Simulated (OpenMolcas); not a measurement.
# AsH2 (SMILES [AsH2]), step by step, part 2 of 2

OpenMolcas 26.06. The steps go on from the part before.

**5. The singlet cation: the energy at FCI/STO-3G (run 4)**

Contents of step4.input:

```
&GATEWAY
XBAS
As.STO-3G
H.STO-3G
End of Basis
ZMAT
As1
H2 1 1.526345
H3 1 1.526354 2 90.69861
End of ZMAT
&SEWARD
&RASSCF
FileOrb=$CurrDir/step1.RasOrb
Spin=1
Nactel=16 0 0
Inactive=9
Ras2=11
CIRoot=3 3 1
OrbListing=Nothing
OrbAppear=Compact
CIOnly
```

The run is started by

```sh
$ export MOLCAS_MEM=1860
$ pymolcas step4.input > step4.log
```

The log of the run (excerpt; [...] marks lines left out):

```text
--- Start Module: gateway ---
[...]
--- Stop Module: gateway /rc=_RC_ALL_IS_WELL_ ---
--- Start Module: seward ---
[...]
      Basis functions           20
--- Stop Module: seward /rc=_RC_ALL_IS_WELL_ ---
--- Start Module: rasscf ---
[...]
      Number of active orbitals                 11
[...]
      Spin quantum number                      0.0
[...]
      Active orbitals                           11
[...]
      Number of CSFs                          9075
[...]
      Number of root(s) required                 3
[...]
      printout of CI-coefficients larger than  0.05 for root  1
      energy=   -2210.208833
      conf/sym  11111111111     Coeff  Weight
             1  22222222000  -0.96299 0.92735
             5  22222220200   0.11820 0.01397
             7  22222u2d200   0.07683 0.00590
            10  22222022200   0.06247 0.00390
            12  222222u20d0  -0.09676 0.00936
            31  22222220020   0.06264 0.00392
[...]
      Natural orbitals and occupation numbers for root  1
      sym 1:   1.999950   1.999967   1.999962   1.999972   1.999983   1.978366   1.962585   1.939511   0.050555   0.040023
               0.029127
      Natural orbitals and occupation numbers for root  2
      sym 1:   1.999940   1.999981   1.999942   1.999977   1.999976   1.974095   1.946080   1.005035   1.000027   0.040325
               0.034623
      Natural orbitals and occupation numbers for root  3
      sym 1:   1.999967   1.999967   1.999561   1.999982   1.999977   1.977582   1.010589   1.933759   1.000029   0.033231
               0.045356
[...]
::    RASSCF root number  1 Total energy:  -2210.20883286
::    RASSCF root number  2 Total energy:  -2210.10366990
::    RASSCF root number  3 Total energy:  -2210.02801597
[...]
      Total electronic charge=   34.000000
      Total            charge=    1.000000
[...]
      Dipole Moment (debye):
      Origin of the operator (angstrom)=    0.0200    0.0000    0.0198
                   X=  2.0790E+00               Y= -1.3581E-14               Z=  2.0538E+00           Total=  2.9224E+00
      Center of Charge (angstrom)
[...]
--- Stop Module: rasscf /rc=_RC_ALL_IS_WELL_ ---
[...]
```

It took 3 s on 1 thread of Intel Xeon 6975P-C (Granite Rapids), shared host; peak memory 0.37 GiB.

The roots found:

| excited state | energy (eV) |
| --- | --- |
| 1 | 2.862 |
| 2 | 4.920 |

**6. The quartet: a single-point energy at FCI/STO-3G (run 5)**

Contents of step5.input:

```
>>> EXPORT MOLCAS_PRINT=2

&GATEWAY
  XBAS
  As.STO-3G
  H.STO-3G
  End of Basis
  ZMAT
  As1
  H2 1 1.526345
  H3 1 1.526354 2 90.69861
  End of ZMAT

&SEWARD

&RASSCF
  FILEORB=$CurrDir/step1.RasOrb
  SPIN=4
  NACTEL=17 0 0
  INACTIVE=9
  RAS2=11
  CIROOT=3 3 1
  ORBLISTING=Nothing
  ORBAPPEAR=Compact
  CIONLY
```

The run is started by

```sh
$ export MOLCAS_MEM=1860
$ pymolcas step5.input > step5.log
```

The log of the run (excerpt; [...] marks lines left out):

```text
--- Start Module: gateway ---
[...]
--- Stop Module: gateway /rc=_RC_ALL_IS_WELL_ ---
--- Start Module: seward ---
[...]
      Basis functions           20
--- Stop Module: seward /rc=_RC_ALL_IS_WELL_ ---
--- Start Module: rasscf ---
[...]
      Number of active orbitals                 11
[...]
      Spin quantum number                      1.5
[...]
      Active orbitals                           11
[...]
      Number of CSFs                          3168
[...]
      Number of root(s) required                 3
[...]
      printout of CI-coefficients larger than  0.05 for root  1
      energy=   -2210.134154
      conf/sym  11111111111     Coeff  Weight
             1  2222222uuu0   0.95597 0.91388
             6  222222u2u0u  -0.22711 0.05158
            12  22222202uuu   0.05437 0.00296
            18  222222u0u2u  -0.06268 0.00393
            21  222222uuu02  -0.08587 0.00737
            24  2222220uuu2   0.07132 0.00509
[...]
      Natural orbitals and occupation numbers for root  1
      sym 1:   1.999947   1.999991   1.999939   1.999983   1.999983   1.987640   1.918312   1.052171   1.000018   0.947403
               0.094613
      Natural orbitals and occupation numbers for root  2
      sym 1:   1.999936   1.999987   1.999770   1.999987   1.999986   1.991319   1.379651   1.584207   1.000019   0.628491
               0.416647
      Natural orbitals and occupation numbers for root  3
      sym 1:   1.999953   1.999982   1.999469   1.999985   1.999990   1.977693   1.588293   1.354777   1.000022   0.417496
               0.662341
[...]
::    RASSCF root number  1 Total energy:  -2210.13415361
::    RASSCF root number  2 Total energy:  -2210.07914641
::    RASSCF root number  3 Total energy:  -2209.97568502
[...]
      Total electronic charge=   35.000000
      Total            charge=   -0.000000
[...]
      Dipole Moment (debye):
      Origin of the operator (angstrom)=    0.0200    0.0000    0.0198
                   X= -6.8173E-01               Y= -9.6379E-15               Z= -6.7333E-01           Total=  9.5819E-01
      Quadrupole Moment (debye*angstrom):
[...]
--- Stop Module: rasscf /rc=_RC_ALL_IS_WELL_ ---
[...]
```

It took 2.1 s on 1 thread of Intel Xeon 6975P-C (Granite Rapids), shared host; peak memory 0.37 GiB.

The roots found:

| excited state | energy (eV) |
| --- | --- |
| 1 | 1.497 |
| 2 | 4.312 |

**7. Results**

The summary covers parts 1 to 2.

```
                                                            quantity           value
                                    run 1, ROHF/STO-3G: total energy  -2210.40733 Eh
                                   run 1, ROHF/STO-3G: dipole moment          0.78 D
                                     run 2, FCI/STO-3G: total energy  -2210.45116 Eh
run 2, FCI/STO-3G: lowest excitation energy within this active space         3.71 eV
                                        singlet cation: total energy  -2210.20883 Eh
   singlet cation: lowest excitation energy within this active space         2.86 eV
                                               quartet: total energy  -2210.13415 Eh
          quartet: lowest excitation energy within this active space         1.50 eV
                  vertical ionisation energy (to the singlet cation)        6.594 eV
                    vertical energy of the quartet above the doublet        8.626 eV
```

What this shows: Removing an electron at fixed nuclei costs 6.59 eV (152 kcal/mol). Only the singlet of the ionised species was computed; a triplet could lie lower. In a minimal basis such a difference can be off by several eV, whatever the method. At this shape the quartet lies 8.63 eV (832 kJ/mol) above the doublet. Mulliken charges (run 1, ROHF/STO-3G) run from -0.11 on H2 to +0.22 on As1; they depend strongly on the basis. Excitation energies in a minimal basis are rough.
